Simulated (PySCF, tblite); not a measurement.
# VF5: changes of charge, part 2 of 2

tblite 0.8.0 and PySCF 2.14.0. Atoms count from 0. The steps go on from the part before.

## 10. Single point (VF₅): wB97X-D3(BJ)/ma-def2-SVP

Geometry: BP86-D3(BJ)/def2-SVP, that of another charge or spin state.

What the job is given:

```
{"job": {"kind": "sp", "xc": "wB97X", "basis": "ma-def2-SVP", "d3": "d3bj", "grid": 2}, "charge": 0, "multiplicity": 1}
V      0.116580    -0.113656    -0.126363
F     -0.453804     0.484033     1.584196
F      0.122028     0.083679    -1.784975
F      1.720733     0.070671     0.254553
F     -1.174254     1.194962    -0.070159
F     -0.334262    -1.693799     0.078172
```

Output:

```text
coarse grid: 34064 points
cycle   1  E = -1442.0990980746  dE =  3.245e-01  |g| = 1.697e+00  |ddm| = 3.338e+00
cycle   2  E = -1416.8955486910  dE =  2.520e+01  |g| = 9.856e+00  |ddm| = 1.136e+01
cycle   3  E = -1441.6460550495  dE = -2.475e+01  |g| = 2.840e+00  |ddm| = 7.782e+00
cycle   4  E = -1442.7201569296  dE = -1.074e+00  |g| = 7.532e-01  |ddm| = 2.622e+00
cycle   5  E = -1442.7773149525  dE = -5.716e-02  |g| = 4.418e-01  |ddm| = 3.890e-01
cycle   6  E = -1442.8038699170  dE = -2.655e-02  |g| = 2.016e-01  |ddm| = 4.080e-01
cycle   7  E = -1442.8097290142  dE = -5.859e-03  |g| = 7.835e-02  |ddm| = 1.766e-01
cycle   8  E = -1442.8107282260  dE = -9.992e-04  |g| = 1.584e-02  |ddm| = 5.402e-02
cycle   9  E = -1442.8107822149  dE = -5.399e-05  |g| = 2.618e-03  |ddm| = 3.213e-02
cycle  10  E = -1442.8107851177  dE = -2.903e-06  |g| = 1.477e-03  |ddm| = 3.888e-03
final grid: 71312 points
cycle  11  E = -1442.8106368200  dE = -8.410e-07  |g| = 2.292e-03  |ddm| = 3.864e-03
cycle  12  E = -1442.8106343958  dE =  2.424e-06  |g| = 4.688e-03  |ddm| = 7.122e-03
cycle  13  E = -1442.8106381751  dE = -3.779e-06  |g| = 9.433e-04  |ddm| = 5.829e-03
cycle  14  E = -1442.8106383970  dE = -2.219e-07  |g| = 2.782e-04  |ddm| = 1.151e-03
cycle  15  E = -1442.8106386904  dE = -2.934e-07  |g| = 1.170e-04  |ddm| = 2.266e-03
cycle  16  E = -1442.8106387043  dE = -1.387e-08  |g| = 7.487e-05  |ddm| = 3.108e-04
cycle  17  E = -1442.8106387162  dE = -1.192e-08  |g| = 2.704e-05  |ddm| = 4.146e-04
cycle  18  E = -1442.8106387185  dE = -2.250e-09  |g| = 1.483e-05  |ddm| = 1.852e-04
converged SCF energy = -1442.8106387185
```

Wall time 7 s (1 thread of Arm Neoverse V1, shared host); peak memory 0.57 GiB.

## 11. Single point (VF5+ (doublet)): wB97X-D3(BJ)/ma-def2-SVP

Geometry: BP86-D3(BJ)/def2-SVP.

What the job is given:

```
{"job": {"kind": "sp", "xc": "wB97X", "basis": "ma-def2-SVP", "d3": "d3bj", "grid": 2}, "charge": 1, "multiplicity": 2}
V      0.116580    -0.113656    -0.126363
F     -0.453804     0.484033     1.584196
F      0.122028     0.083679    -1.784975
F      1.720733     0.070671     0.254553
F     -1.174254     1.194962    -0.070159
F     -0.334262    -1.693799     0.078172
```

Output:

```text
final grid: 71312 points
cycle   1  E = -1442.3607514501  dE = -7.567e-10  |g| = 7.882e-05  |ddm| = 1.407e-04
converged SCF energy = -1442.3607514501
```

Wall time 1.8 min (1 thread of Arm Neoverse V1, shared host); peak memory 0.64 GiB.

## 12. Single point (VF5): wB97X-D3(BJ)/ma-def2-SVP in N,N-dimethylformamide

Geometry: BP86-D3(BJ)/def2-SVP.

What the job is given:

```
{"job": {"kind": "sp", "xc": "wB97X", "basis": "ma-def2-SVP", "d3": "d3bj", "grid": 2, "solvent": "N,N-dimethylformamide"}, "charge": 0, "multiplicity": 1}
V      0.000470     0.000695    -0.007168
F     -0.007708    -0.000946     1.739657
F      0.004031     0.003085    -1.753989
F      1.710829     0.005982    -0.001628
F     -0.856220     1.482045    -0.008338
F     -0.845131    -1.486996    -0.011788
```

Output:

```text
final grid: 71312 points
cycle   1  E = -1442.8726847527  dE = -8.030e-06  |g| = 3.234e-02  |ddm| = 2.273e-01
cycle   2  E = -1442.8717511166  dE =  9.336e-04  |g| = 7.962e-02  |ddm| = 1.952e-01
cycle   3  E = -1442.8728767002  dE = -1.126e-03  |g| = 3.915e-03  |ddm| = 1.494e-01
cycle   4  E = -1442.8728793749  dE = -2.675e-06  |g| = 1.849e-03  |ddm| = 4.066e-03
cycle   5  E = -1442.8728801401  dE = -7.652e-07  |g| = 4.315e-04  |ddm| = 3.205e-03
cycle   6  E = -1442.8728802683  dE = -1.282e-07  |g| = 1.673e-04  |ddm| = 1.092e-03
cycle   7  E = -1442.8728802878  dE = -1.948e-08  |g| = 6.137e-05  |ddm| = 3.964e-04
cycle   8  E = -1442.8728802922  dE = -4.403e-09  |g| = 1.518e-05  |ddm| = 3.039e-04
converged SCF energy = -1442.8728802922
```

Run time: 4.8 s. Hardware: 1 thread of Arm Neoverse V1, shared host; peak memory 0.59 GiB.

## 13. Single point (VF₅+ (doublet)): wB97X-D3(BJ)/ma-def2-SVP in N,N-dimethylformamide

Geometry: BP86-D3(BJ)/def2-SVP.

What the job is given:

```
{"job": {"kind": "sp", "xc": "wB97X", "basis": "ma-def2-SVP", "d3": "d3bj", "grid": 2, "solvent": "N,N-dimethylformamide"}, "charge": 1, "multiplicity": 2}
V      0.116580    -0.113656    -0.126363
F     -0.453804     0.484033     1.584196
F      0.122028     0.083679    -1.784975
F      1.720733     0.070671     0.254553
F     -1.174254     1.194962    -0.070159
F     -0.334262    -1.693799     0.078172
```

Output:

```text
final grid: 71312 points
cycle   1  E = -1442.4603308900  dE =  2.952e-05  |g| = 4.057e-02  |ddm| = 1.629e-01
cycle   2  E = -1442.4568386289  dE =  3.492e-03  |g| = 1.093e-01  |ddm| = 1.778e-01
cycle   3  E = -1442.4609256018  dE = -4.087e-03  |g| = 4.181e-03  |ddm| = 1.280e-01
cycle   4  E = -1442.4609316824  dE = -6.081e-06  |g| = 1.712e-03  |ddm| = 5.316e-03
cycle   5  E = -1442.4609330566  dE = -1.374e-06  |g| = 6.627e-04  |ddm| = 2.272e-03
cycle   6  E = -1442.4609334592  dE = -4.026e-07  |g| = 4.527e-04  |ddm| = 9.764e-04
cycle   7  E = -1442.4609337045  dE = -2.453e-07  |g| = 2.003e-04  |ddm| = 6.681e-04
cycle   8  E = -1442.4609339093  dE = -2.048e-07  |g| = 1.410e-04  |ddm| = 8.531e-04
cycle   9  E = -1442.4609340131  dE = -1.038e-07  |g| = 9.160e-05  |ddm| = 8.118e-04
cycle  10  E = -1442.4609340336  dE = -2.057e-08  |g| = 5.276e-05  |ddm| = 3.223e-04
cycle  11  E = -1442.4609340402  dE = -6.538e-09  |g| = 3.058e-05  |ddm| = 1.940e-04
converged SCF energy = -1442.4609340402
```

Wall time 10 s (1 thread of Arm Neoverse V1, shared host); peak memory 0.59 GiB.

## 14. Single point (VF5): wB97X-D3(BJ)/ma-def2-SVP in acetonitrile

Geometry: BP86-D3(BJ)/def2-SVP.

What the job is given:

```
{"job": {"kind": "sp", "xc": "wB97X", "basis": "ma-def2-SVP", "d3": "d3bj", "grid": 2, "solvent": "acetonitrile"}, "charge": 0, "multiplicity": 1}
V      0.000470     0.000695    -0.007168
F     -0.007708    -0.000946     1.739657
F      0.004031     0.003085    -1.753989
F      1.710829     0.005982    -0.001628
F     -0.856220     1.482045    -0.008338
F     -0.845131    -1.486996    -0.011788
```

Output:

```text
final grid: 71312 points
cycle   1  E = -1442.8726769275  dE = -7.978e-06  |g| = 3.228e-02  |ddm| = 2.268e-01
cycle   2  E = -1442.8717468458  dE =  9.301e-04  |g| = 7.947e-02  |ddm| = 1.949e-01
cycle   3  E = -1442.8728681408  dE = -1.121e-03  |g| = 3.909e-03  |ddm| = 1.491e-01
cycle   4  E = -1442.8728708065  dE = -2.666e-06  |g| = 1.845e-03  |ddm| = 4.058e-03
cycle   5  E = -1442.8728715684  dE = -7.619e-07  |g| = 4.306e-04  |ddm| = 3.198e-03
cycle   6  E = -1442.8728716961  dE = -1.277e-07  |g| = 1.669e-04  |ddm| = 1.090e-03
cycle   7  E = -1442.8728717155  dE = -1.940e-08  |g| = 6.124e-05  |ddm| = 3.956e-04
cycle   8  E = -1442.8728717198  dE = -4.362e-09  |g| = 1.518e-05  |ddm| = 3.033e-04
converged SCF energy = -1442.8728717198
```

It took 4.8 s on 1 thread of Arm Neoverse V1, shared host; peak memory 0.59 GiB.

## 15. Single point (VF₅+ (doublet)): wB97X-D3(BJ)/ma-def2-SVP in acetonitrile

Geometry: BP86-D3(BJ)/def2-SVP.

What the job is given:

```
{"job": {"kind": "sp", "xc": "wB97X", "basis": "ma-def2-SVP", "d3": "d3bj", "grid": 2, "solvent": "acetonitrile"}, "charge": 1, "multiplicity": 2}
V      0.116580    -0.113656    -0.126363
F     -0.453804     0.484033     1.584196
F      0.122028     0.083679    -1.784975
F      1.720733     0.070671     0.254553
F     -1.174254     1.194962    -0.070159
F     -0.334262    -1.693799     0.078172
```

Output:

```text
final grid: 71312 points
cycle   1  E = -1442.4602087883  dE =  2.952e-05  |g| = 4.050e-02  |ddm| = 1.626e-01
cycle   2  E = -1442.4567286223  dE =  3.480e-03  |g| = 1.091e-01  |ddm| = 1.775e-01
cycle   3  E = -1442.4608014464  dE = -4.073e-03  |g| = 4.175e-03  |ddm| = 1.278e-01
cycle   4  E = -1442.4608075084  dE = -6.062e-06  |g| = 1.708e-03  |ddm| = 5.305e-03
cycle   5  E = -1442.4608088770  dE = -1.369e-06  |g| = 6.616e-04  |ddm| = 2.267e-03
cycle   6  E = -1442.4608092782  dE = -4.012e-07  |g| = 4.519e-04  |ddm| = 9.746e-04
cycle   7  E = -1442.4608095227  dE = -2.445e-07  |g| = 2.000e-04  |ddm| = 6.670e-04
cycle   8  E = -1442.4608097268  dE = -2.041e-07  |g| = 1.407e-04  |ddm| = 8.518e-04
cycle   9  E = -1442.4608098303  dE = -1.034e-07  |g| = 9.145e-05  |ddm| = 8.105e-04
cycle  10  E = -1442.4608098507  dE = -2.049e-08  |g| = 5.265e-05  |ddm| = 3.217e-04
cycle  11  E = -1442.4608098573  dE = -6.522e-09  |g| = 3.050e-05  |ddm| = 1.936e-04
converged SCF energy = -1442.4608098573
```

Run time: 10 s. Hardware: 1 thread of Arm Neoverse V1, shared host; peak memory 0.59 GiB.

## 16. Changes of charge: wB97X-D3(BJ)/ma-def2-SVP

This step combines the energies above: geometries from BP86-D3(BJ)/def2-SVP, zero-point and thermal terms from GFN2-xTB.

What the job is given:

```
{"job": {"kind": "rx", "dirs": [1], "deep": 3, "geom": {"xc": "BP86", "basis": "def2-SVP", "d3": "d3bj", "grid": 1}, "level": {"xc": "wB97X", "basis": "ma-def2-SVP", "d3": "d3bj", "solvents": ["N,N-dimethylformamide", "acetonitrile"]}}, "charge": 0, "multiplicity": 1}
V      0.000470     0.000695    -0.007168
F     -0.007708    -0.000946     1.739657
F      0.004031     0.003085    -1.753989
F      1.710829     0.005982    -0.001628
F     -0.856220     1.482045    -0.008338
F     -0.845131    -1.486996    -0.011788
```

Output (the driver's rows laid out field by field):

```text
ionisation and electron attachment, wB97X-D3(BJ)/ma-def2-SVP // BP86-D3(BJ)/def2-SVP

row 1
  change                  oxidation
  charge                  1
  multiplicity            2
  vertical_ev             15.5197
  vertical_s2             0.787
  formula                 F5V
  kept                    yes
  pieces                  1
  point_group             C1
  faults                  thermal_terms_from_another_structure
  adiabatic_electronic_ev 13.8223
  adiabatic_ev            13.7851
  free_energy_ev          13.6803
  s2                      0.768
  bonds_moved             0 1 1.747 1.9; 0 4 1.711 1.839; 0 2 1.747 1.67; 0 5 1.711 1.656
  spin_on                 1 F 0.611; 4 F 0.473
  charge_moved            1 F 0.279; 2 F 0.193; 4 F 0.191; 5 F 0.161
  vertical_back_ev        12.2421
  relaxation_parent_ev    1.5802
  relaxation_ion_ev       1.6974
  reorganisation_ev       3.2776
  solution                solvent N,N-dimethylformamide, absolute_potential_v 11.0676, solvation_parent_kj -10.95, solvation_ion_kj -263.03; solvent acetonitrile, absolute_potential_v 11.0708, solvation_parent_kj -10.92, solvation_ion_kj -262.7
```

Wall time 11 min (1 thread of Arm Neoverse V1, shared host); peak memory 0.59 GiB.

Energy taken up on oxidation, or given off on reduction (eV; adiabatic with zero-point energy):

```tsv
change	product	vertical	adiabatic	free energy	reorganisation	⟨S²⟩
oxidation (multiplicity 2)	F5V	15.52	13.79	13.68	3.28	0.77
```

On oxidation to multiplicity 2 charge changes most on F1 (+0.28 e), F2 (+0.19 e), F4 (+0.19 e); the spin sits on F1 (0.61), F4 (0.47); the bond V0–F1 goes from 1.747 to 1.900 Å; the absolute potential is 11.07 V in N,N-dimethylformamide, 11.07 V in acetonitrile.

The driver flags rows whose values are rough: thermal terms taken from another structure (oxidation).

## 17. Results

This closing draws on all 2 parts.

| quantity | value |
| --- | --- |
| strongest single infrared mode (GFN2-xTB) | 690 cm⁻¹, 242 km/mol |
| zero-point energy (GFN2-xTB) | 6.9 kcal/mol |
| point group | D3h |
| rotational constants (main isotopes) | 3.03, 2.54, 2.53 GHz |
| ionisation energy (wB97X-D3(BJ)/ma-def2-SVP) | vertical 15.52 eV, adiabatic 13.79 eV |

No mode is imaginary among the 12: a minimum at this level. The strongest single mode, at 690 cm⁻¹, has its largest shares on V0, F2 and F1 (the list is cut at 3 atoms). Unscaled tight-binding wavenumbers are off by several per cent, some by more. Its intensities can rank the bands wrongly. Over 5 steps the energy fell by 0.669 eV; of the close pairs, V0–F2 changed most, 1.643 to 1.747 Å (BP86/def2-SVP). At wB97X-D3(BJ)/ma-def2-SVP, relaxation with the zero-point term after oxidation moves the energy taken up from 15.52 eV (vertical) to 13.79 eV (adiabatic, with zero-point energy). The driver flags rows whose values are rough: thermal terms taken from another structure (oxidation).
